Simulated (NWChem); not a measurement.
**CH4OSSi (SMILES O=C[SiH2]S) at 3 levels**

Aim: a comparison of 3 runs (HF/def2-SVP, PBE0/def2-SVP, CCSD(T)/pcseg-1) of CH4OSSi. 

Program for the calculation: NWChem 7.3.0.

## Step 1: The structure to begin with

CH4OSSi has 8 atoms, charge 0, and is taken as a singlet. SMILES: `O=C[SiH2]S`. The coordinates come from a GFN2-xTB relaxation. This is one conformer, not always the lowest.

Bond lengths: O1–C2 1.204 Å, C2–Si3 1.924 Å, Si3–S4 2.144 Å, C2–H5 1.109 Å, Si3–H6 1.453 Å, Si3–H7 1.456 Å, S4–H8 1.326 Å. Angles: O1–C2–Si3 122.0°, C2–Si3–S4 105.3°, O1–C2–H5 119.3°, Si3–C2–H5 118.7°, C2–Si3–H6 110.2°, C2–Si3–H7 109.0°, S4–Si3–H6 106.5°, S4–Si3–H7 110.1°, Si3–S4–H8 96.1°, H6–Si3–H7 115.3°.

## Step 2: Energy and forces at HF/def2-SVP (run 1)

Contents of ch4ossi.nw:

```
start ch4ossi
title "CH4OSSi"
memory 2200 mb

geometry noautosym nocenter noautoz
  O       -0.677330      -0.166580      -1.887700
  C       -0.460670       0.625840      -1.006870
  Si       0.656060       0.195410       0.498960
  S       -0.389810      -1.350040       1.553910
  H       -0.931710       1.629150      -1.050870
  H        0.738220       1.329080       1.403290
  H        1.933900      -0.306130       0.012920
  H       -0.868660      -1.956740       0.476350
end

basis spherical bse
  * library def2-SVP
end

scf
  thresh 1e-08
  maxiter 80
  print medium
end

task scf gradient
```

On the command line:

```
$ nwchem ch4ossi.nw > ch4ossi.out
```

Log:

```text
[...]
  functions       =    84
[...]
  wavefunction    = RHF
[...]
         Total SCF energy =   -801.215223532269
      One-electron energy =  -1502.091423702465
      Two-electron energy =    502.447381912045
 Nuclear repulsion energy =    198.428818258151
        Time for solution =      8.2s
[...]
                         RHF ENERGY GRADIENTS
    atom               coordinates                        gradient
                 x          y          z           x          y          z
   1 O      -1.279968  -0.314791  -3.567236   -0.006438  -0.018471  -0.024037
   2 C      -0.870540   1.182666  -1.902708    0.005737   0.011460   0.024044
   3 Si      1.239774   0.369271   0.942898    0.010832   0.013342   0.004562
   4 S      -0.736634  -2.551206   2.936464    0.001847  -0.000158  -0.009900
   5 H      -1.760677   3.078647  -1.985856    0.000975   0.001327   0.001618
   6 H       1.395034   2.511597   2.651834   -0.004716  -0.007839  -0.004203
   7 H       3.654541  -0.578502   0.024415   -0.008757  -0.002662   0.002345
   8 H      -1.641529  -3.697702   0.900171    0.000520   0.003002   0.005571
[...]
```

Wall time 13 s (1 thread of Intel Xeon Platinum 8559C (Emerald Rapids), shared host); peak memory 0.1 GiB.

## Step 3: Energy and forces at PBE0/def2-SVP (run 2)

Contents of ch4ossi.xyz:

```xyz
8

O     -0.677330    -0.166580    -1.887700
C     -0.460670     0.625840    -1.006870
Si     0.656060     0.195410     0.498960
S     -0.389810    -1.350040     1.553910
H     -0.931710     1.629150    -1.050870
H      0.738220     1.329080     1.403290
H      1.933900    -0.306130     0.012920
H     -0.868660    -1.956740     0.476350
```

Contents of run.py:

```python
from ase.io import read
from ase.calculators.nwchem import NWChem

mol = read('ch4ossi.xyz')

calc = NWChem(
    label='ch4ossi',
    theory='dft',
    memory='2200 mb',
    basis='def2-SVP',
    basispar='spherical bse',
    dft={'xc': 'pbe0', 'mult': '1', 'grid': 'xfine', 'convergence': 'energy 1e-08', 'iterations': '100', 'mulliken': None},
)
mol.calc = calc

forces = mol.get_forces()
print("Total energy (eV):", round(mol.get_potential_energy(), 6))
print("forces (eV/A):")
for s, f in zip(mol.symbols, forces):
    print(f"{s:2s} {f[0]:10.5f} {f[1]:10.5f} {f[2]:10.5f}")
print("dipole (e A):", mol.get_dipole_moment().round(4))
```

On the command line:

```
$ export ASE_NWCHEM_COMMAND="nwchem PREFIX.nwi > PREFIX.nwo"
$ python run.py
```

Log:

```text
Total energy (eV): -21843.087602
forces (eV/A):
O     0.01820   -0.27470   -0.05631
C     0.13992   -0.03188   -0.10567
Si   -0.77128   -0.72279   -0.24282
S     0.08022    0.26786    0.86651
H    -0.24323    0.48666    0.00854
H     0.22523    0.56086    0.44460
H     0.69415   -0.01244   -0.22394
H    -0.14316   -0.27351   -0.69096
dipole (e A): [0.133  0.3111 0.0795]
```

The calculator wrote ch4ossi.nwi:

```
title "ch4ossi"

permanent_dir ch4ossi

scratch_dir ch4ossi

start ch4ossi

geometry units angstrom nocenter noautosym noautoz
  O  -6.7732999999999999e-01 -1.6658000000000001e-01 -1.8876999999999999e+00
  C  -4.6067000000000002e-01 6.2583999999999995e-01 -1.0068699999999999e+00
  Si 6.5605999999999998e-01 1.9541000000000000e-01 4.9896000000000001e-01
  S  -3.8980999999999999e-01 -1.3500399999999999e+00 1.5539099999999999e+00
  H  -9.3171000000000004e-01 1.6291500000000001e+00 -1.0508700000000000e+00
  H  7.3821999999999999e-01 1.3290800000000000e+00 1.4032899999999999e+00
  H  1.9339000000000000e+00 -3.0613000000000001e-01 1.2919999999999999e-02
  H  -8.6865999999999999e-01 -1.9567399999999999e+00 4.7635000000000000e-01
end

memory 2200 mb

basis spherical bse noprint
   * library def2-SVP
end

dft
  xc pbe0
  mult 1
  grid xfine
  convergence energy 1e-08
  iterations 100
  mulliken
end

task dft gradient
```

ch4ossi.nwo:

```text
Northwest Computational Chemistry Package (NWChem) 7.3.0
             --------------------------------------------------------

           Job information
           ---------------

    nwchem branch   = 7.3.0
    use scalapack   = T
    input           = ch4ossi.nwi
    prefix          = ch4ossi.
    data base       = ch4ossi/ch4ossi.db
    status          = startup
    nproc           =        1

           Memory information
           ------------------

    heap     =     72089594 doubles =      550.0 Mbytes
    stack    =     72089599 doubles =      550.0 Mbytes
    global   =    144179200 doubles =     1100.0 Mbytes (distinct from heap & stack)
    total    =    288358393 doubles =     2200.0 Mbytes
    verify   = yes
    hardfail = no

           Directory information
           ---------------------

  0 permanent = ch4ossi
  0 scratch   = ch4ossi

                                NWChem Input Module
                                -------------------

                                      ch4ossi
                                      -------

[... 97 lines left out ...]
  convergence criterion.
[... 17 lines left out ...]
          Convergence on gradient requested:  5.00D-04
[... 27 lines left out ...]
          Convergence aids based upon iterative change in
[... 28 lines left out ...]
 1-e energy   =   -1500.187309
[... 50 lines left out ...]
         Total DFT energy =     -802.718670139584
[... 2 lines left out ...]
    Exchange-Corr. energy =      -61.704997490907
[... 661 lines left out ...]
          Convergence on energy requested:  1.00D-08
[... 25 lines left out ...]
          Spatial weights used:  Erf1
[... 4 lines left out ...]
          total energy or number of iterations.
[... 18 lines left out ...]
                            NWChem DFT Gradient Module
                            --------------------------

                                      ch4ossi

  charge          =   0.00
  wavefunction    = closed shell

                         DFT ENERGY GRADIENTS

    atom               coordinates                        gradient
                 x          y          z           x          y          z
   1 O      -1.279968  -0.314791  -3.567236   -0.000354   0.005342   0.001095
   2 C      -0.870540   1.182666  -1.902708   -0.002721   0.000620   0.002055
   3 Si      1.239774   0.369271   0.942898    0.014999   0.014056   0.004722
[... 4 lines of this table left out ...]
   8 H      -1.641529  -3.697702   0.900171    0.002784   0.005319   0.013437

                 ----------------------------------------
                 |  Time  |  1-e(secs)   |  2-e(secs)   |
                 ----------------------------------------
                 |  CPU   |       0.01   |       3.19   |
                 ----------------------------------------
                 |  WALL  |       0.01   |       3.19   |
                 ----------------------------------------

 Task  times  cpu:       30.0s     wall:       30.0s
 Total times  cpu:       30.0s     wall:       30.0s
```

Wall time 31 s (1 thread of Intel Xeon Platinum 8559C (Emerald Rapids), shared host); peak memory 0.14 GiB.

## Step 4: The energy at CCSD(T)/pcseg-1 (run 3)

Contents of ch4ossi.nw:

```
start ch4ossi
title "CH4OSSi"
memory stack 880 mb heap 220 mb global 1100 mb

geometry units angstroms noautosym nocenter noautoz
 O       -0.677330      -0.166580      -1.887700
 C       -0.460670       0.625840      -1.006870
 Si       0.656060       0.195410       0.498960
 S       -0.389810      -1.350040       1.553910
 H       -0.931710       1.629150      -1.050870
 H        0.738220       1.329080       1.403290
 H        1.933900      -0.306130       0.012920
 H       -0.868660      -1.956740       0.476350
end

basis spherical bse
 O library pcseg-1
 C library pcseg-1
 Si library pcseg-1
 S library pcseg-1
 H library pcseg-1
end

scf
 thresh 1e-08
 maxiter 80
end

ccsd
 freeze core 12
 maxiter 60
end

task ccsd(t) energy
```

On the command line:

```
$ nwchem ch4ossi.nw > ch4ossi.out
```

Log:

```text
[...]
  functions       =    84
[...]
  wavefunction    = RHF
[...]
         Total SCF energy =   -801.438707413866
      One-electron energy =  -1502.443415593606
      Two-electron energy =    502.575889921589
 Nuclear repulsion energy =    198.428818258151
        Time for solution =     14.3s
[...]
 Total MP2 energy:           -801.966166898944152
[...]
             energy      energy      error      ampl     ampl      Block
                                                time     time      time
[...]
 Total CCSD energy:           -802.007090285184745
[...]
 Total CCSD+T(CCSD) energy:           -802.025664198167988
[...]
 Total CCSD(T) energy:                -802.024397392438004
[...]
```

Run time: 1.7 min. Hardware: 1 thread of Intel Xeon Platinum 8559C (Emerald Rapids), shared host; peak memory 0.22 GiB.

## Step 5: The series

| run | level | iteration cap | module | integration grid | energy (Eh) | dipole moment (D) | HOMO energy (eV) | LUMO energy (eV) | wall time |
| --- | --- | --- | --- | --- | --- | --- | --- | --- | --- |
| 1 | HF/def2-SVP | 80 | scf | – | -801.215224 | 2.26 | -10.25 | 2.29 | 13 s |
| 2 | PBE0/def2-SVP | 100 | dft | xfine | -802.718670 | 1.67 | -7.02 | -1.81 | 31 s |
| 3 | CCSD(T)/pcseg-1 | 80 | ccsd(t) | – | -802.024397 | – | -10.34 | 1.76 | 1.7 min |

## Step 6: What came out

| quantity | value |
| --- | --- |
| run 3: total energy | -802.02440 Eh |
| run 3: HOMO energy (Hartree–Fock orbitals) | -10.34 eV |
| run 3: LUMO energy (Hartree–Fock orbitals) | 1.76 eV |
| run 3: HOMO–LUMO gap (Hartree–Fock orbitals) | 12.10 eV |
| run 3: correlation energy (12 core orbitals frozen) | -585.7 mEh |
| run 3: (T) correction | -17.31 mEh |

All runs together took 2.5 min, the longest 1.7 min.
